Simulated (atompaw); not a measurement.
# A PAW (atompaw) potential for nickel, from input to tests

Aim: build the potential from the settings below, then test how well it stands in for the atom: scattering, ghost states and the plane-wave cutoff that it needs.

Program: atompaw 4.2.0.5. Reference atom: LDA (PW92), scalar-relativistic, spherical and spin-unpolarised. All values are calculated.

## 1. Starting point

The settings as typed:

```json
{"element": "nickel (Ni, Z = 28)", "type": "PAW", "frozen core": "[Ar]", "valence charge": "10", "reference configuration": "3d8 4s1 4p0 (charge +1)", "partial waves": "4s (bound): rc 2.35 bohr; 4s channel at 0.15 Ry: rc 3.00 bohr; 4p (bound, empty): rc 3.00 bohr; 4p channel at 0.15 Ry: rc 3.00 bohr; 3d (bound): rc 1.50 bohr; 3d channel at -1 Ry: rc 1.50 bohr", "local potential": "troulliermartins scheme with l = 3 at 0.5 Ry, radius 2.50 bohr", "core correction": "smooth core density matched at 1.55 bohr", "augmentation charge": "gaussian compensation charge, radius 2.95 bohr; PAW radius 3.00 bohr; waves and projectors: custom rrkj vanderbiltortho"}
```

An earlier all-electron run gives the scale for the radii.

All-electron outer shells of the reference configuration (LDA (PW92), scalar-relativistic, ld1.x):

```csv
shell,level (eV),outermost node (bohr),outermost maximum (bohr)
3s,-119.69,0.30,0.64
3p,-80.46,0.27,0.65
3d,-18.26,–,0.63
4s,-13.51,0.92,2.10
4p,-7.79,1.00,2.67
```

## 2. Generation

Input file Ni.input:

```
Ni 28
LDA-PW scalarrelativistic loggrid 1500 logderivrange -3 5 201
4 4 3 0 0 0
4 0 1
4 1 0
3 2 8
0 0 0
c
c
c
v
c
c
v
v
2
3.00 2.95 2.50 1.55
y
0.15
n
y
0.15
n
y
-1
n
custom rrkj vanderbiltortho gaussian
3 0.5 troulliermartins
2.35
3.00
3.00
3.00
1.50
1.50
PWSCFOUT
UPFDX 0.0125d0 UPFXMIN -7.d0 UPFZMESH 28.d0
END
```

Launch:

```bash
$ atompaw < Ni.input > Ni.log
```

Output in the file Ni (summary file):

```text
 Completed calculations for Ni (AE)

 Exchange-correlation type: LDA, Perdew-Wang correlation

 Radial integration grid is logarithmic 
 r0 =   2.9784097E-04 h =   8.3395472E-03   n =      1500 rmax =   8.0000000E+01

 Scalar relativistic calculation

 AEatom converged in  33 iterations
   nz     =  28.00
   delta  =       6.683523986863E-18

 All Electron Orbital energies:         
  n  l      occupancy      energy
  1  0      2.0000000E+00 -6.0300909E+02
  2  0      2.0000000E+00 -7.2680827E+01
  3  0      2.0000000E+00 -8.7971277E+00
  4  0      1.0000000E+00 -9.9265953E-01
  2  1      6.0000000E+00 -6.2710143E+01
  3  1      6.0000000E+00 -5.9137320E+00
  4  1      0.0000000E+00 -5.7280789E-01
  3  2      8.0000000E+00 -1.3423515E+00

 Total energy
   Total                    :    -3035.41494702398768

 ---
 Completed calculations for Ni (SC)

 Exchange-correlation type: LDA, Perdew-Wang correlation

 Radial integration grid is logarithmic 
 r0 =   2.9784097E-04 h =   8.3395472E-03   n =      1500 rmax =   8.0000000E+01

 Scalar relativistic calculation

 SCatom converged in   1 iterations
   nz     =  28.00
   delta  =       2.386059792474E-18

 Valence Electron Orbital energies:         
  n  l      occupancy      energy
   4  0      1.0000000E+00 -9.9265953E-01
   4  1      0.0000000E+00 -5.7280789E-01
   3  2      8.0000000E+00 -1.3423515E+00

 Total energy
   Total                    :    -3035.41494702378668
   Valence                  :     -179.52316726921958

 PAW parameters: 
       lmax =            2
         rc =    3.0176839140733493     
        irc =         1107
   rc_shape =    2.9677641768608529     
    rc_vloc =    2.5118002000979489     
    rc_core =    1.5613851616050811     
   Vloc: Norm-conserving Troullier-Martins with l= 3;e=   5.0000E-01
   Projector type: RRKJ pseudization + Vanderbilt ortho.
   Gaussian compensation charge shape with gausstol =   1.0000E-04

 Number of basis functions     6
 No.   n  nodes  l      Energy         Cp coeff         Occ
  1    4    3    0   -0.9926595E+00 -0.1672992E+03  0.1000000E+01
  2  999    4    0    0.1500000E+00 -0.5102873E+01  0.0000000E+00
  3    4    2    1   -0.5728079E+00  0.2047853E+03  0.0000000E+00
  4  999    3    1    0.1500000E+00  0.6483129E+01  0.0000000E+00
  5    3    0    2   -0.1342351E+01  0.8044524E+03  0.8000000E+01
  6  999    1    2   -0.1000000E+01  0.7920269E+03  0.0000000E+00

 Eigenvalues of overlap operator (in the basis of projectors):
    1        1.17060852E-02
    2        1.01897917E-01
    3        2.37886076E+00
    4        3.92688971E+01
    5        2.01334674E+03
    6        1.68950513E+05

 Orbital leakage outside PAW augmentation regions
   orb  is_core?  %out_of_sphere
   1 0    T           0.00
   2 0    T           0.00
   3 0    T           0.00
   4 0    F          26.12
   2 1    T           0.00
   3 1    T           0.00
   4 1    F          50.66
   3 2    F           0.83

 Summary of PAW energies
   Total valence energy     :   -179.52262835140701
   Smooth energy            :     22.25775392863765
   One center               :   -201.78038228004465
   Smooth kinetic           :     30.04373097234157
   Vloc energy              :     -3.68866577979440
   Smooth exch-corr         :     -7.44361042823592
   One-center xc            :   -113.54502852905905
```

It took 2.5 s on 1 thread, shared host.

All-electron and pseudo partial waves u(r) = r·R(r), from the program's wave files:

```
r (bohr)   3d AE   3d PS
   0.115  0.1283  0.0042
   0.231  0.4540  0.0321
   0.346  0.7403  0.0987
   0.462  0.9127  0.2071
   0.577  0.9799  0.3430
   0.692  0.9776  0.4846
   0.808  0.9354  0.6075
   0.923  0.8739  0.6890
   1.038  0.8048  0.7211
   1.154  0.7341  0.7071
   1.269  0.6663  0.6617
   1.385  0.6020  0.6019
   1.500  0.5430  0.5430
   1.615  0.4890  0.4890
   1.731  0.4394  0.4394
   1.846  0.3949  0.3949
   1.962  0.3543  0.3543
   2.077  0.3179  0.3179
   2.192  0.2852  0.2852
   2.308  0.2554  0.2554
   2.423  0.2289  0.2289
   2.538  0.2050  0.2050
   2.654  0.1834  0.1834
   2.769  0.1641  0.1641
   2.885  0.1466  0.1466
   3.000  0.1311  0.1311
```

## 3. Logarithmic derivatives

Taken from the files of the generation run. The phase is arctan(r·u′/u) with u = r·R, unwrapped, with energies in Ry. A pole is an energy at which the radial function vanishes at the test radius. The pseudo phase is shifted by a multiple of π to meet the all-electron one at the reference energy. Levels narrower than the energy grid can be missing from the poles. The last column is the largest difference on the grid between −1 and +1 Ry.

```tsv
channel	radius (bohr)	reference (Ry)	poles AE	poles PS	window around the reference with phases within 0.05 rad (Ry)	largest difference near zero (rad)
s	3.02	-0.99	-0.25	-0.25	below 1.8	0.001
p	3.02	-0.57	0.59	0.59, 4.38	below 2.2	0.000
d	3.02	-1.34	-1.30, 2.14	-1.30, 2.16	below 4.0	0.006
```

Phases (rad) along the scan:

```
E (Ry)    d AE    d PS    p AE    p PS
 -3.00   1.366   1.366   1.341   1.341
 -2.52   1.343   1.343   1.308   1.308
 -2.04   1.307   1.307   1.257   1.256
 -1.56   1.205   1.205   1.159   1.159
 -1.08  -1.833  -1.833   0.899   0.899
 -0.60  -1.970  -1.970  -0.288  -0.288
 -0.12  -2.211  -2.211  -1.283  -1.283
  0.36  -3.059  -3.055  -1.513  -1.513
  0.84  -4.195  -4.191  -1.620  -1.620
  1.32  -4.523  -4.520  -1.702  -1.705
  1.80  -4.654  -4.651  -1.797  -1.809
  2.28  -4.734  -4.730  -1.963  -2.030
  2.76  -4.800  -4.795  -2.460  -3.102
  3.24  -4.876  -4.866  -3.821  -4.332
  3.72  -4.999  -4.972  -4.355  -4.576
  4.20  -5.326  -5.216  -4.519  -4.682
  4.68  -6.684  -6.216  -4.598  -4.761
```

## 4. Plane-wave convergence, by spherical Bessel functions

A separate test, outside the generator: the pseudo-atom's Hamiltonian at the reference potential is diagonalised in spherical Bessel functions j_l(qr) that vanish at 20 bohr, with q² up to the cutoff.

All-electron valence levels (Ry): 4s -0.9927, 4p -0.5728, 3d -1.3424. The lowest levels of each channel (Ry) by cutoff; the last column sums, over occupied levels, occupation times the distance from the level at 400 Ry. A positive value at high cutoff is not a bound level.

```csv
cutoff (Ry),s #1,s #2,p #1,d #1,f #1,Σ f·Δε (mRy)
8,-1.0536,-0.9851,-0.5727,-0.2177,-0.0500,9004.8
12,-5.1711,-0.9926,-0.5728,-0.2638,-0.0501,8628.4
21,-8.0879,-0.9926,-0.5728,-1.0476,-0.0501,2357.9
30,-8.1875,-0.9926,-0.5728,-1.2602,-0.0501,657.1
45,-8.2125,-0.9926,-0.5728,-1.3408,-0.0501,12.0
50,-8.2132,-0.9926,-0.5728,-1.3415,-0.0501,6.7
55,-8.2158,-0.9926,-0.5728,-1.3415,-0.0501,6.5
80,-8.2211,-0.9926,-0.5728,-1.3422,-0.0501,0.8
100,-8.2225,-0.9927,-0.5728,-1.3423,-0.0501,0.6
400,-8.2244,-0.9927,-0.5728,-1.3423,-0.0501,0.0
```

The sum stays within 10 mRy from 50 Ry and within 1 mRy from 80 Ry. The sum leaves out empty levels, which can need more. Ghost test: ghost state, bound below the all-electron valence or empty levels of the same l: s at -111.9 eV.

## 5. Results

| quantity | value |
| --- | --- |
| cutoffs for 10 and 1 mRy, occupied levels | 50 Ry and 80 Ry |
| bound ghosts | s at -111.90 eV |
| largest phase difference near zero energy, channels read | 0.006 rad |
| lowest eigenvalue of the overlap (Bessel basis) | 0.118 (s) |
| share of valence orbitals outside the PAW sphere | 4s 26 %, 4p 51 %, 3d 1 % |
| UPF file | written |

It has a bound ghost (s), a state that the atom doesn't have, and that rules the file out. It counts as of middling hardness, with 50 Ry needed at the looser tolerance. The slowest occupied level is 3d: taken alone it needs 50 Ry to come within 1 mRy, against 10 Ry for 4s. Near zero energy the phases of the channels with partial waves agree within 0.006 rad.
